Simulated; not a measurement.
# P: a trial structure relaxed, part 3 of 3

Aim: relax P from this start, dhcp type (P6_3/mmc, No. 194), and see where it ends.

DFT PBE, scalar-relativistic, plane waves, PAW.

**6. Relaxing cell and atoms (candidate A)**

Input file input.yaml:

```yaml
crystal:
  lattice:
    - [3.3914167908, 0.0, 0.0]
    - [-1.6957083954, 2.9370530957, 0.0]
    - [0.0, 0.0, 6.0689415192]
  atoms:
    - { symbol: P, position: [0.0, 0.0, 0.0] }
    - { symbol: P, position: [0.0, 0.0, 0.5] }
    - { symbol: P, position: [0.3333333333, 0.6666666667, 0.75] }
    - { symbol: P, position: [0.6666666667, 0.3333333333, 0.25] }
basis:
  ecutwfc: 420
kpoints:
  mp_grid: { grid: [15, 15, 8] }
hamiltonian:
  xc: pbe
scf:
  occupations: { method: gaussian, width: 0.1 }
output:
  forces: true
  stress: true
  eigenvalues: true
relax:
  adjacent_minimum: "off"
  f_tol: 0.01
  max_steps: 80
  cell: { stress_tol: 0.05 }
```

The program printed:

```text
Warning: RAYON_NUM_THREADS=1 ignored (pool sized by the plan → 1); use --threads N
Engine: dft, aarch64-unknown-linux-gnu
Pseudopotentials: kind: paw
Pseudopotential: P, paw, valence charge 5, recommended cutoff 420 eV (normal), P.paw
Functional definition: PBE
  parameter kappa = 0.804
  parameter beta = 0.06672455060314922
  exchange = pbe_x(kappa = kappa, mu = beta*pi^2/3)
  correlation = pbe_c(beta = beta)
Crystal: 4 atoms, lattice volume = 60.451 Å³
Basis set: ecut = 420 eV, 1173 PW (Γ), exchange–correlation on 48×48×90 points (8 copies of the dense FFT grid, shifted against one another)
Bands: 14, of which v1, the nominal top of the filled ones, is band 10 counted from 1 (9 counted from 0)
Symmetry: 24 space group operations
Space group: P63/mmc (ITA 194), of the structure as read, at distance tolerance 3.9e-5 Å
k-points: 135 of 1800
Non-local potential: P, projectors of the file, l = 0: 2, l = 1: 2, l = 2: 2
PAW form: soft (Blöchl's): semilocal exchange-correlation on the pseudo side does not see the compensation charge
PAW one-centre angular grid: P, 110 points (default); XC on 64 Gauss nodes
Initial density: superposition of atomic densities (neutral atoms: chi_scale 0, normalization atom), corrected by the library's trained network
Initial wavefunctions: pseudopotential atomic-orbital guess
Functional: x = pbe(κ = 0.804, μ = 0.2195149727645171), c = pbe(β = 0.06672455060314922)
SCF iter   1: F=—  HF=-3021.473811 eV  |F-HF|=—  |Δ(HF+E_count)|=         —  Δρ=2.81e-3  dr2=4.38e-3  ethr=1.77e-3  ⟨swp⟩=6.1  Hψ=12422  notcnv=0
preconditioner: auto → Kerker (q_TF=auto, 2.269 Å⁻¹)  [metal: Δε(μ)=0.008 eV  Ē_g=8.932 eV  σ=0.100 eV  W_gap=0.05  n_scr=10 (ndim 8)  ℏωp=21.4 eV  f_vac=0.000  D(μ)=1.92/eV (n_scr^D=22)]
SCF iter   2: F=—  HF=-3021.474073 eV  |F-HF|=—  |Δ(HF+E_count)|=   2.62e-4  Δρ=1.45e-3  dr2=8.47e-4  ethr=2.19e-5  ⟨swp⟩=2.3  Hψ=3953  notcnv=0
SCF iter   3: F=—  HF=-3021.474411 eV  |F-HF|=—  |Δ(HF+E_count)|=   3.38e-4  Δρ=3.09e-4  dr2=3.55e-5  ethr=4.23e-6  ⟨swp⟩=2.5  Hψ=3288  notcnv=0
SCF iter   4: F=—  HF=-3021.474440 eV  |F-HF|=—  |Δ(HF+E_count)|=   2.91e-5  Δρ=4.19e-5  dr2=1.11e-6  ethr=1.77e-7  ⟨swp⟩=2.7  Hψ=3405  notcnv=0
SCF iter   5: F=—  HF=-3021.474441 eV  |F-HF|=—  |Δ(HF+E_count)|=   6.34e-7  Δρ=1.20e-5  dr2=1.02e-7  ethr=5.55e-9  ⟨swp⟩=2.5  Hψ=3274  notcnv=0
SCF iter   6: F=-3021.474441 eV  HF=-3021.474441 eV  |F-HF|=4.70e-10  |Δ(HF+E_count)|=   6.17e-8  Δρ=2.14e-6  dr2=2.50e-9  ethr=5.00e-10  ⟨swp⟩=5.5  Hψ=9127  notcnv=0
SCF 1 converged in 6 iterations: F = -3021.474441 eV  dr2 = 2.50e-9
relax step   1: F+E_penalty+E_count = -3021.47444105 eV  Δ(F+E_penalty+E_count) = +0.000e0 eV  max|allowed force component| = 4.337e-17 eV/Å  Δτ_max = 0.0000 Å  P = +0.893 GPa  Ω = 60.451 Å³  (6 SCF iters, dr2 threshold 1.00e-7 eV, accepted)
Crystal: 4 atoms, lattice volume = 60.075 Å³
Basis set: ecut = 420 eV, 1185 PW (Γ), exchange–correlation on 48×48×90 points (8 copies of the dense FFT grid, shifted against one another)
Initial density: handed on by an earlier stage of this run
Initial wavefunctions: those handed on with the density
iter 1 solved again at ethr=2.46e-5 eV; its pass at ethr=3.10e-3 eV (dr2=4.92e-3 eV) is discarded
SCF iter   1: F=—  HF=-3021.481933 eV  |F-HF|=—  |Δ(HF+E_count)|=         —  Δρ=2.96e-3  dr2=4.90e-3  ethr=2.46e-5  ⟨swp⟩=2.5  Hψ=15629  notcnv=0
preconditioner: auto → Kerker (q_TF=auto, 2.271 Å⁻¹)  [metal: Δε(μ)=0.016 eV  Ē_g=8.915 eV  σ=0.100 eV  W_gap=0.09  n_scr=10 (ndim 8)  ℏωp=21.4 eV  f_vac=0.000  D(μ)=1.47/eV (n_scr^D=4)]
SCF iter   2: F=—  HF=-3021.481300 eV  |F-HF|=—  |Δ(HF+E_count)|=   6.34e-4  Δρ=1.74e-3  dr2=1.76e-3  ethr=2.45e-5  ⟨swp⟩=1.0  Hψ=1890  notcnv=0
SCF iter   3: F=—  HF=-3021.480922 eV  |F-HF|=—  |Δ(HF+E_count)|=   3.78e-4  Δρ=1.87e-4  dr2=1.78e-5  ethr=8.82e-6  ⟨swp⟩=2.4  Hψ=3293  notcnv=0
SCF iter   4: F=—  HF=-3021.480924 eV  |F-HF|=—  |Δ(HF+E_count)|=   2.49e-6  Δρ=5.81e-5  dr2=1.61e-6  ethr=8.91e-8  ⟨swp⟩=2.2  Hψ=3173  notcnv=0
SCF iter   5: F=-3021.480925 eV  HF=-3021.480925 eV  |F-HF|=2.08e-8  |Δ(HF+E_count)|=   4.95e-7  Δρ=9.27e-6  dr2=4.56e-8  ethr=2.00e-9  ⟨swp⟩=6.4  Hψ=9883  notcnv=0
SCF 2 converged in 5 iterations: F = -3021.480925 eV  dr2 = 4.56e-8
relax step   2: F+E_penalty+E_count = -3021.48092496 eV  Δ(F+E_penalty+E_count) = -6.484e-3 eV  max|allowed force component| = 7.864e-17 eV/Å  Δτ_max = 0.0000 Å  P = +0.078 GPa  Ω = 60.075 Å³  energy of the carried Pulay correction = +9.899e-5 eV  (5 SCF iters, dr2 threshold 4.00e-7 eV, accepted)
Crystal: 4 atoms, lattice volume = 60.466 Å³
iter 1 solved again at ethr=4.73e-6 eV; its pass at ethr=3.10e-3 eV (dr2=9.45e-4 eV) is discarded
SCF iter   1: F=—  HF=-3021.511141 eV  |F-HF|=—  |Δ(HF+E_count)|=         —  Δρ=1.36e-3  dr2=9.90e-4  ethr=4.73e-6  ⟨swp⟩=2.4  Hψ=15988  notcnv=0
preconditioner: auto → Kerker (q_TF=auto, 2.269 Å⁻¹)  [metal: Δε(μ)=0.011 eV  Ē_g=8.913 eV  σ=0.100 eV  W_gap=0.06  n_scr=10 (ndim 8)  ℏωp=21.4 eV  f_vac=0.000  D(μ)=1.82/eV (n_scr^D=10)]
SCF iter   2: F=—  HF=-3021.511028 eV  |F-HF|=—  |Δ(HF+E_count)|=   1.13e-4  Δρ=8.09e-4  dr2=3.71e-4  ethr=4.73e-6  ⟨swp⟩=1.0  Hψ=1890  notcnv=0
SCF iter   3: F=—  HF=-3021.510960 eV  |F-HF|=—  |Δ(HF+E_count)|=   6.73e-5  Δρ=8.86e-5  dr2=3.12e-6  ethr=1.85e-6  ⟨swp⟩=2.5  Hψ=3273  notcnv=0
SCF iter   4: F=-3021.510961 eV  HF=-3021.510961 eV  |F-HF|=6.30e-9  |Δ(HF+E_count)|=   1.13e-6  Δρ=1.88e-5  dr2=2.68e-7  ethr=2.00e-9  ⟨swp⟩=7.0  Hψ=10174  notcnv=0
SCF 3 converged in 4 iterations: F = -3021.510961 eV  dr2 = 2.68e-7
relax step   3: F+E_penalty+E_count = -3021.51096147 eV  Δ(F+E_penalty+E_count) = -3.004e-2 eV  max|allowed force component| = 1.850e-17 eV/Å  Δτ_max = 0.0000 Å  P = +0.123 GPa  Ω = 60.466 Å³  energy of the carried Pulay correction = +1.694e-5 eV  (4 SCF iters, dr2 threshold 4.00e-7 eV, accepted)
Crystal: 4 atoms, lattice volume = 60.482 Å³
iter 1 solved again at ethr=3.50e-8 eV; its pass at ethr=3.10e-3 eV (dr2=6.99e-6 eV) is discarded
SCF iter   1: F=—  HF=-3021.511143 eV  |F-HF|=—  |Δ(HF+E_count)|=         —  Δρ=1.12e-4  dr2=5.69e-6  ethr=3.50e-8  ⟨swp⟩=3.1  Hψ=14373  notcnv=0
preconditioner: auto → Kerker (q_TF=auto, 2.269 Å⁻¹)  [metal: Δε(μ)=0.016 eV  Ē_g=8.911 eV  σ=0.100 eV  W_gap=0.09  n_scr=10 (ndim 8)  ℏωp=21.4 eV  f_vac=0.000  D(μ)=1.73/eV (n_scr^D=10)]
SCF iter   2: F=—  HF=-3021.511145 eV  |F-HF|=—  |Δ(HF+E_count)|=   1.32e-6  Δρ=6.53e-5  dr2=1.97e-6  ethr=2.85e-8  ⟨swp⟩=1.0  Hψ=1890  notcnv=0
SCF iter   3: F=-3021.511144 eV  HF=-3021.511144 eV  |F-HF|=1.38e-9  |Δ(HF+E_count)|=   2.45e-7  Δρ=5.03e-6  dr2=1.17e-8  ethr=2.00e-9  ⟨swp⟩=3.9  Hψ=9464  notcnv=0
SCF 4 converged in 3 iterations: F = -3021.511144 eV  dr2 = 1.17e-8
relax step   4: F+E_penalty+E_count = -3021.51114444 eV  Δ(F+E_penalty+E_count) = -1.830e-4 eV  max|allowed force component| = 2.313e-17 eV/Å  Δτ_max = 0.0000 Å  P = +0.050 GPa  Ω = 60.482 Å³  energy of the carried Pulay correction = +1.557e-5 eV  (3 SCF iters, dr2 threshold 4.00e-7 eV, accepted)
Crystal: 4 atoms, lattice volume = 60.509 Å³
iter 1 solved again at ethr=2.25e-9 eV; its pass at ethr=3.10e-3 eV (dr2=4.49e-7 eV) is discarded
SCF iter   1: F=—  HF=-3021.511144 eV  |F-HF|=—  |Δ(HF+E_count)|=         —  Δρ=2.90e-5  dr2=4.79e-7  ethr=2.25e-9  ⟨swp⟩=2.4  Hψ=13930  notcnv=0
preconditioner: auto → Kerker (q_TF=auto, 2.269 Å⁻¹)  [metal: Δε(μ)=0.016 eV  Ē_g=8.908 eV  σ=0.100 eV  W_gap=0.09  n_scr=10 (ndim 8)  ℏωp=21.3 eV  f_vac=0.000  D(μ)=1.73/eV (n_scr^D=10)]
SCF iter   2: F=—  HF=-3021.511146 eV  |F-HF|=—  |Δ(HF+E_count)|=   1.79e-6  Δρ=1.84e-5  dr2=2.00e-7  ethr=2.25e-9  ⟨swp⟩=1.0  Hψ=1890  notcnv=0
SCF iter   3: F=-3021.511146 eV  HF=-3021.511146 eV  |F-HF|=1.38e-9  |Δ(HF+E_count)|=   2.12e-8  Δρ=2.23e-6  dr2=3.54e-9  ethr=9.41e-11  ⟨swp⟩=4.0  Hψ=9725  notcnv=0
SCF 5 converged in 3 iterations: F = -3021.511146 eV  dr2 = 3.54e-9
relax step   5: F+E_penalty+E_count = -3021.51114606 eV  Δ(F+E_penalty+E_count) = -1.619e-6 eV  max|allowed force component| = 5.204e-17 eV/Å  Δτ_max = 0.0000 Å  P = +0.002 GPa  Ω = 60.509 Å³  energy of the carried Pulay correction = +1.123e-5 eV  (3 SCF iters, dr2 threshold 1.88e-8 eV, accepted)
Initial wavefunctions: pseudopotential atomic-orbital guess (no wavefunctions were taken with the density)
iter 1 solved again at ethr=2.43e-8 eV; its pass at ethr=3.10e-3 eV (dr2=4.86e-6 eV) is discarded
SCF iter   1: F=—  HF=-3021.511273 eV  |F-HF|=—  |Δ(HF+E_count)|=         —  Δρ=3.00e-5  dr2=5.16e-8  ethr=2.43e-8  ⟨swp⟩=4.0  Hψ=18860  notcnv=0
SCF iter   2: F=—  HF=-3021.511275 eV  |F-HF|=—  |Δ(HF+E_count)|=   2.09e-6  Δρ=1.61e-5  dr2=1.54e-8  ethr=2.58e-10  ⟨swp⟩=2.6  Hψ=3278  notcnv=0
SCF iter   3: F=—  HF=-3021.511275 eV  |F-HF|=—  |Δ(HF+E_count)|=   1.47e-7  Δρ=5.30e-7  dr2=1.90e-10  ethr=7.71e-11  ⟨swp⟩=2.0  Hψ=3243  notcnv=0
SCF iter   4: F=-3021.511275 eV  HF=-3021.511275 eV  |F-HF|=1.00e-11  |Δ(HF+E_count)|=  1.04e-10  Δρ=1.57e-7  dr2=1.75e-11  ethr=1.00e-12  ⟨swp⟩=5.9  Hψ=8800  notcnv=0
SCF 6 converged in 4 iterations: F = -3021.511275 eV  dr2 = 1.75e-11
relax step   6: F+E_penalty+E_count = -3021.51127524 eV  Δ(F+E_penalty+E_count) = -1.292e-4 eV  max|allowed force component| = 3.759e-17 eV/Å  Δτ_max = 0.0000 Å  P = +0.007 GPa  Ω = 60.509 Å³  stress off target by 2.57e-2 GPa  SCF on the basis re-selected at this cell (its energy is not comparable with the rows above)  (4 SCF iters)
basis re-selected at this cell: Δ(F+E_penalty+E_count) = -1.292e-4 eV, ΔP = +0.005 GPa vs the last step (what re-selecting the basis moved, of the pressure what is left beyond the Pulay correction that the steps carried, after the strain that the cell walked since its last selection, with what the two solves' SCF thresholds leave and, on support functions, any second-order correction that the steps lacked; it is no measure of the basis error at this ecutwfc). This SCF's stress stands 2.57e-2 GPa from its target on what of the cell is left free (relax.cell.stress_tol is 5.00e-2 GPa) and its largest allowed force component is 3.76e-17 eV/Å (relax.f_tol is 1.00e-2 eV/Å): within both
SCF converged after 4 iterations
Free energy (F): -3021.511275 eV
Harris-Foulkes:  -3021.511275 eV  (|F-HF|=1.00e-11)
Internal energy: -3021.502639 eV  (E = F + TS)
E sigma→0 (E₀):  -3021.506957 eV
Entropy (-TS):   -0.008636 eV (-2.159 meV/atom)
Fermi energy:    10.590273 eV
--- Per-component energies (eV) ---
  E_band       = 77.911683
  E_kinetic    = 282.293347
  E_local      = -113.986453  (includes V_loc(G=0)·N_el)
  E_nonlocal   = 133.650839
  E_hartree    = 25.174798
  E_xc         = -246.831354
  E_vxc        = -244.670769  (∫ρ·V_xc dr)
  E_paw        = -2276.809608  (= ΣΔE_a)
  E_vpaw       = -29.724916  (= ΣTr[D̂ρ^β])
  E_aug_tail   = 0.000013  (compensation charges beyond the density's cutoff)
  E_ewald      = -824.994220
  E_smearing   = -0.008636  (= −TS)
  E_closure    = -0.000000  (closes the sum)
  Σ components = -3021.511275   (vs F -3021.511275, Δ=0.00e0)
--- Forces (eV/Å), atoms counted from 1 ---
  atom   1  P      0.00000000    -0.00000000     0.00000000
  atom   2  P     -0.00000000    -0.00000000     0.00000000
  atom   3  P      0.00000000     0.00000000     0.00000000
  atom   4  P      0.00000000    -0.00000000    -0.00000000
  max |Σ_I F_I| component: 9.25e-18 eV/Å
--- Stress (GPa, compression-positive) ---
       -0.001970       0.000000       0.000000
        0.000000      -0.001970       0.000000
        0.000000       0.000000       0.025662
  P = ⅓ Tr σ = 0.0072 GPa (0.072 kbar)
--- Band table (eV; the first three rows and the last of 135) ---
  k-point 0: bands = ["-5.7145", "-2.2545", "-2.1308", "7.0319", "7.6178", "8.6042", "8.6042", "10.1104", "10.1104", "11.3358", "11.3358", "12.4888", "13.5526", "13.8702"]
  k-point 1: bands = ["-5.6588", "-3.0118", "-1.2719", "5.9656", "8.5790", "8.6432", "8.6432", "10.0089", "10.0089", "11.4242", "11.4242", "12.3329", "13.6799", "13.6799"]
  k-point 2: bands = ["-5.4919", "-3.7231", "-0.2566", "4.6308", "8.7584", "8.7584", "9.5870", "9.7663", "9.7663", "11.6473", "11.6473", "11.9683", "13.2554", "13.2554"]
  k-point 134: bands = ["-0.5852", "-0.5852", "-0.3457", "-0.3457", "3.2589", "3.2589", "6.6202", "6.6202", "8.2265", "8.2265", "9.4428", "9.4428", "16.3023", "16.3023"]
--- Relaxed structure (5 steps of the walk, 5 accepted, 1 SCFs on fresh bases) ---
  F+E_penalty+E_count = -3021.51127524 eV   max|allowed force component| = 3.759e-17 eV/Å   (the final SCF, on the basis selected at the relaxed cell)
  cell:  # Å, volume = 60.5094 Å³
    - [3.3464234771174817, -6.1161344371306525e-33, -2.4963814029104703e-34]
    - [-1.6732117385587408, 2.898087743004392, 4.611192476386017e-34]
    - [-4.96363931468344e-35, 6.949095040556816e-34, 6.239220692523574]
  atoms:
    - { symbol: P, position: [1.95306369365675e-34, 1.2615223739895954e-35, 6.611291339870489e-37] }
    - { symbol: P, position: [1.502204049796566e-34, -4.205074579965235e-36, 0.49999999999999994] }
    - { symbol: P, position: [0.33333333333333326, 0.6666666666666666, 0.75] }
    - { symbol: P, position: [0.6666666666666667, 0.33333333333333326, 0.24999999999999997] }
```

Run time: 36 s. Hardware: 1 thread of an Arm CPU, shared host; peak memory 0.38 GiB.

Relaxation path:

| step | E - E(step 1) (eV/cell) | largest force component (eV/Å) | pressure (GPa) | volume (Å³) |
| --- | --- | --- | --- | --- |
| 1 | 0.0000 | 0.0000 | 0.89 | 60.45 |
| 2 | -0.0065 | 0.0000 | 0.08 | 60.07 |
| 3 | -0.0365 | 0.0000 | 0.12 | 60.47 |
| 4 | -0.0367 | 0.0000 | 0.05 | 60.48 |
| 5 | -0.0367 | 0.0000 | 0.00 | 60.51 |
| 6 | -0.0368 | 0.0000 | 0.01 | 60.51 |

Step 1 is the start. Step 6 repeats the geometry before it on a plane-wave basis chosen anew for that cell, so its energy need not be comparable with the rows above.

|  | before | after | change |
| --- | --- | --- | --- |
| a (Å) | 3.391 | 3.346 | -1.3 % |
| b (Å) | 3.391 | 3.346 | -1.3 % |
| c (Å) | 6.069 | 6.239 | +2.8 % |
| volume (Å³/atom) | 15.11 | 15.13 | +0.1 % |
| shortest distance (Å) | 2.477 | 2.483 | +0.2 % |
| space group (0.01 Å) | P6_3/mmc | P6_3/mmc | same |

The run keeps the 24 symmetry operations of the start, so it could not have lowered the symmetry.

**7. Results**

What follows sums up all 3 parts.

Rows marked E are candidates relaxed earlier by the same steps.

| candidate | start | space group at the end | atoms | volume (Å³/atom) | energy above the lowest (meV/atom) | gap on the mesh (eV) |
| --- | --- | --- | --- | --- | --- | --- |
| E1 | black phosphorus type (Cmce, No. 64) | Cmce | 4 | 21.42 | 0.0 | 0.15 |
| A | dhcp type (P6_3/mmc, No. 194) | P6_3/mmc | 4 | 15.13 | 297.6 | 0.00 |

In words: E1 (Cmce) is lowest, 298 meV/atom under A. Other structures, not tried here, may lie lower.
